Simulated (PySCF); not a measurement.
# C₅H₇GeNO: a tour of settings, part 2 of 2

PySCF 2.14.0. Atoms count from 0. Earlier steps stand in the parts before.

## Step 6: J couplings: PBE0/def2-SVPD

Job settings and geometry (Å):

```
{"job": {"kind": "j", "xc": "PBE0", "basis": "def2-SVPD", "scf": {"aux": "cc-pvdz-ri", "level_shift": 0.9, "max_cycle": 81}}, "charge": 0, "multiplicity": 1}
Ge    -2.671041     0.780789    -0.130101
O     -1.290607    -0.062876    -0.836590
C     -0.038022    -0.191747    -0.360047
C      0.887908    -0.918490    -1.108635
C      2.173558    -1.048046    -0.617080
N      2.581394    -0.522044     0.526295
C      1.701972     0.165153     1.233249
C      0.388904     0.361234     0.843119
H     -2.337632     2.237505     0.015627
H     -2.997621     0.164739     1.199576
H     -3.678290     0.497327    -1.186259
H      0.589310    -1.361878    -2.045138
H      2.921014    -1.603972    -1.167689
H      2.070703     0.579349     2.162675
H     -0.305963     0.930944     1.449088
```

With the program's defaults for keys left out, this is: PBE0/def2-SVPD indirect spin-spin coupling, non-relativistic, gas phase.

What it wrote:

```text
final grid: 128888 points
cycle   1  E = -2403.6870060515  dE =  9.686e-01  |g| = 9.842e-01  |ddm| = 7.230e+00
cycle   2  E = -2403.8962310511  dE = -2.092e-01  |g| = 3.988e-01  |ddm| = 4.166e+00
cycle   3  E = -2403.9281455069  dE = -3.191e-02  |g| = 1.476e-01  |ddm| = 1.162e+00
cycle   4  E = -2403.9349342639  dE = -6.789e-03  |g| = 7.541e-02  |ddm| = 4.582e-01
cycle   5  E = -2403.9369883402  dE = -2.054e-03  |g| = 3.818e-02  |ddm| = 5.074e-01
cycle   6  E = -2403.9377494396  dE = -7.611e-04  |g| = 2.294e-02  |ddm| = 3.445e-01
cycle   7  E = -2403.9380589359  dE = -3.095e-04  |g| = 1.490e-02  |ddm| = 2.461e-01
cycle   8  E = -2403.9382003910  dE = -1.415e-04  |g| = 9.943e-03  |ddm| = 2.135e-01
cycle   9  E = -2403.9382650783  dE = -6.469e-05  |g| = 7.160e-03  |ddm| = 1.335e-01
cycle  10  E = -2403.9382972293  dE = -3.215e-05  |g| = 5.192e-03  |ddm| = 9.609e-02
cycle  11  E = -2403.9383137432  dE = -1.651e-05  |g| = 3.751e-03  |ddm| = 6.287e-02
cycle  12  E = -2403.9383219188  dE = -8.176e-06  |g| = 2.969e-03  |ddm| = 4.032e-02
cycle  13  E = -2403.9383265883  dE = -4.670e-06  |g| = 2.202e-03  |ddm| = 2.818e-02
cycle  14  E = -2403.9383290567  dE = -2.468e-06  |g| = 1.689e-03  |ddm| = 1.849e-02
cycle  15  E = -2403.9383304225  dE = -1.366e-06  |g| = 1.340e-03  |ddm| = 1.305e-02
cycle  16  E = -2403.9383312211  dE = -7.986e-07  |g| = 1.038e-03  |ddm| = 9.306e-03
cycle  17  E = -2403.9383316755  dE = -4.543e-07  |g| = 8.168e-04  |ddm| = 6.632e-03
cycle  18  E = -2403.9383319414  dE = -2.660e-07  |g| = 6.376e-04  |ddm| = 4.759e-03
cycle  19  E = -2403.9383320967  dE = -1.553e-07  |g| = 4.989e-04  |ddm| = 3.432e-03
cycle  20  E = -2403.9383321882  dE = -9.151e-08  |g| = 3.906e-04  |ddm| = 2.490e-03
cycle  21  E = -2403.9383322420  dE = -5.385e-08  |g| = 3.066e-04  |ddm| = 1.791e-03
cycle  22  E = -2403.9383322743  dE = -3.224e-08  |g| = 2.383e-04  |ddm| = 1.304e-03
cycle  23  E = -2403.9383322933  dE = -1.906e-08  |g| = 1.858e-04  |ddm| = 9.493e-04
cycle  24  E = -2403.9383323048  dE = -1.144e-08  |g| = 1.444e-04  |ddm| = 6.988e-04
cycle  25  E = -2403.9383323116  dE = -6.835e-09  |g| = 1.123e-04  |ddm| = 5.138e-04
cycle  26  E = -2403.9383323157  dE = -4.083e-09  |g| = 8.732e-05  |ddm| = 3.797e-04
cycle  27  E = -2403.9383323181  dE = -2.451e-09  |g| = 6.803e-05  |ddm| = 2.825e-04
cycle  28  E = -2403.9383323196  dE = -1.478e-09  |g| = 5.311e-05  |ddm| = 2.102e-04
cycle  29  E = -2403.9383323205  dE = -8.772e-10  |g| = 4.166e-05  |ddm| = 1.575e-04
cycle  30  E = -2403.9383323211  dE = -5.530e-10  |g| = 3.261e-05  |ddm| = 1.179e-04
cycle  31  E = -2403.9383323214  dE = -3.110e-10  |g| = 2.543e-05  |ddm| = 8.811e-05
level shift removed, Fock matrix diagonalised once more
converged SCF energy = -2403.9383323214

Indirect spin-spin couplings (Hz)
  i      j    bonds     total        FC       PSO       DSO        SD
  1 O    2 C    1     12.298     8.640     3.889    -0.231         -
  1 O    3 C    2    -18.341   -19.173     0.869    -0.038         -
  1 O    4 C    3     -3.882    -3.641    -0.259     0.019         -
  1 O    5 N    4      1.568     1.097     0.035    -0.011     0.448
  1 O    6 C    3      0.559     0.739    -0.203     0.023         -
  1 O    7 C    2     -0.012    -1.455     1.472    -0.029         -
  1 O    8 H    2     -3.699    -3.971    -0.105     0.377         -
  1 O    9 H    2     -3.683    -3.955    -0.105     0.377         -
  1 O   10 H    2    -20.744   -20.774    -0.116     0.147         -
  1 O   11 H    3     -3.011    -3.077     0.248    -0.182         -
  1 O   12 H    4     -2.010    -1.974    -0.153     0.117         -
  1 O   13 H    4     -0.789    -0.758    -0.174     0.143         -
  1 O   14 H    3     -2.553    -2.760     0.320    -0.113         -
  2 C    3 C    1    155.661   160.991    -5.673     0.344         -
  2 C    4 C    2     -5.915    -5.947    -0.018     0.051         -
  2 C    5 N    3     -8.045    -6.981    -0.053    -0.008    -1.003
  2 C    6 C    2     -6.988    -7.024    -0.018     0.054         -
  2 C    7 C    1    148.445   153.823    -5.737     0.359         -
  2 C    8 H    3     -0.472    -0.270    -0.070    -0.132         -
  2 C    9 H    3     -0.463    -0.263    -0.070    -0.130         -
  2 C   10 H    3      7.175     7.707     0.151    -0.682         -
  2 C   11 H    2     -7.170    -6.168    -0.933    -0.070         -
  2 C   12 H    3     11.238    11.415     0.199    -0.377         -
  2 C   13 H    3     10.666    10.834     0.202    -0.370         -
  2 C   14 H    2     -5.865    -4.908    -0.986     0.029         -
  3 C    4 C    1    141.088   147.302    -6.484     0.271         -
  3 C    5 N    2      5.794     5.193     0.084     0.013     0.504
  3 C    6 C    3     19.860    19.510     0.339     0.011         -
  3 C    7 C    2     -1.383    -1.658     0.251     0.023         -
  3 C    8 H    4      0.260     0.401     0.123    -0.264         -
  3 C    9 H    4      0.258     0.397     0.122    -0.262         -
  3 C   10 H    4     -0.444    -0.259     0.100    -0.285         -
  3 C   11 H    1    205.736   204.598     0.070     1.069         -
  3 C   12 H    2      6.604     7.721    -0.832    -0.285         -
  3 C   13 H    4     -3.306    -3.149     0.287    -0.444         -
  3 C   14 H    3      5.560     5.641     0.349    -0.430         -
  4 C    5 N    1    -21.501   -25.693     4.842    -0.098    -0.553
  4 C    6 C    2    -15.689   -15.526    -0.127    -0.036         -
  4 C    7 C    3     19.560    19.208     0.336     0.016         -
  4 C    8 H    5     -0.150    -0.058     0.097    -0.189         -
  4 C    9 H    5     -0.150    -0.059     0.097    -0.188         -
  4 C   11 H    2     -2.243    -0.953    -1.026    -0.265         -
  4 C   12 H    1    221.461   220.761    -0.323     1.023         -
  4 C   13 H    3     15.281    15.652     0.237    -0.609         -
  4 C   14 H    4     -1.431    -1.387     0.360    -0.403         -
  5 N    6 C    1    -21.879   -26.152     4.967    -0.098    -0.596
  5 N    7 C    2      5.786     5.140     0.148     0.010     0.488
  5 N   11 H    3     -2.261    -2.494    -0.003     0.211     0.024
  5 N   12 H    2     -9.138   -10.142     0.949     0.116    -0.060
  5 N   13 H    2     -8.959    -9.974     0.964     0.115    -0.064
  5 N   14 H    3     -2.094    -2.347     0.033     0.193     0.028
  6 C    7 C    1    143.331   149.287    -6.239     0.284         -
  6 C   10 H    5     -0.322    -0.038     0.137    -0.422         -
  6 C   11 H    4     -1.621    -1.559     0.376    -0.438         -
  6 C   12 H    3     15.497    15.864     0.243    -0.610         -
  6 C   13 H    1    220.233   219.512    -0.316     1.037         -
  6 C   14 H    2     -2.541    -1.320    -1.041    -0.180         -
  7 C    8 H    4      0.465     0.392    -0.120     0.193         -
  7 C    9 H    4      0.474     0.401    -0.120     0.193         -
  7 C   11 H    3      5.445     5.551     0.349    -0.455         -
  7 C   12 H    4     -3.131    -2.979     0.281    -0.432         -
  7 C   13 H    2      6.677     7.723    -0.796    -0.250         -
  7 C   14 H    1    196.692   195.164     0.288     1.240         -
  8 H    9 H    2     13.134    17.337     0.765    -4.967         -
  8 H   10 H    2      9.802    14.563     0.864    -5.624         -
  8 H   11 H    5     -0.692    -0.044     0.572    -1.220         -
  8 H   12 H    6     -0.330     0.010     0.549    -0.889         -
  8 H   14 H    5      1.253     0.097    -0.996     2.152         -
  9 H   10 H    2      9.762    14.514     0.863    -5.615         -
  9 H   11 H    5     -0.687    -0.045     0.570    -1.213         -
  9 H   12 H    6     -0.329     0.009     0.549    -0.887         -
  9 H   14 H    5      1.253     0.099    -0.994     2.148         -
 10 H   12 H    6     -0.473    -0.024     0.493    -0.942         -
 10 H   13 H    6     -0.904     0.066     0.564    -1.534         -
 10 H   14 H    5     -3.025    -0.108     0.520    -3.437         -
 11 H   12 H    3      4.674     4.789     0.232    -0.348         -
 11 H   13 H    5      0.231     0.792     1.334    -1.895         -
 11 H   14 H    4      1.355     1.845     1.368    -1.859         -
 12 H   13 H    4     -1.191    -0.590     1.443    -2.044         -
 12 H   14 H    5      0.225     0.722     1.305    -1.802         -
 13 H   14 H    3      4.745     4.676     0.156    -0.087         -
```

Wall time 92 s (1 thread of Arm Neoverse V1, shared host); peak memory 0.96 GiB.

A normal end doesn't make this result sound: the fitting basis cc-pvdz-ri is not made for Coulomb and exchange fitting here. Its HOMO lies at -7.27 eV, against -5.48 eV in step 2 (PW91/def2-SVP), a different level, so the two don't compare directly.

## Step 7: Side by side: NMR shifts

Shifts (ppm) of some atoms, chosen among heavy atoms and hydrogens apart, means over like atoms, with basis size and wall time:

```tsv
run	C2	C4	C3	H11	H8	O1	N5	functions	time
PBE0/pcSseg-1	172.2	156.6	116.8	6.77	5.12	103.5	336.5	195	40 s
PBE/pcseg-1	166.8	150.8	114.5	6.57	5.25	115.7	315.3	160	35 s
```

## Step 8: Results

The summary covers parts 1 to 2.

| quantity | value |
| --- | --- |
| largest coupling of the table (PW91/def2-SVP) | 1J(C,H) C4–H12, 235.1 Hz (mean over like pairs) |
| 13C shifts against TMS (PBE0/pcSseg-1, means over atoms taken as alike) | 172.2, 156.6, 116.8 ppm |
| 1H shifts against TMS (PBE0/pcSseg-1, means over atoms taken as alike) | 8.77, 6.77, 5.12 ppm |
| 73Ge shifts against GeMe4 (PBE0/pcSseg-1) | -93 ppm |
| 17O shifts against H2O (PBE0/pcSseg-1) | 103.5 ppm |
| 15N shifts against NH3 (PBE0/pcSseg-1) | 336.5 ppm |
| range of the shift of N5 | 315.3 to 336.5 ppm |
| property runs in this session | 5, of which 1 failed and 1 gave unsound results |

In words: Single values in the summary come from the first sound run of each kind (PW91/def2-SVP; PBE0/pcSseg-1), which need not be the best level. Of the pairs tabulated at PW91/def2-SVP, C4–H12 (mean over like pairs) couples most strongly (235.1 Hz; Fermi contact 234.3 Hz). Couplings across rotatable bonds belong to this one conformer; where others are populated, the observed values are averages. At PBE0/pcSseg-1: The largest span, 676 ppm, is at N5, where the paramagnetic term is -401 ppm. NICS(1)zz of -27 ppm above the planar ring from C2 marks a diatropic (aromatic) ring current. Among the atoms with a shift in every run: In ppm, N5 moves most: its shift spreads over 21.2 ppm, from 315.3 (PBE/pcseg-1) to 336.5 (PBE0/pcSseg-1). Spin-orbit coupling is left out, which matters for shieldings and couplings at and beside the heavy atoms. Couplings from bases without tight functions are rough.
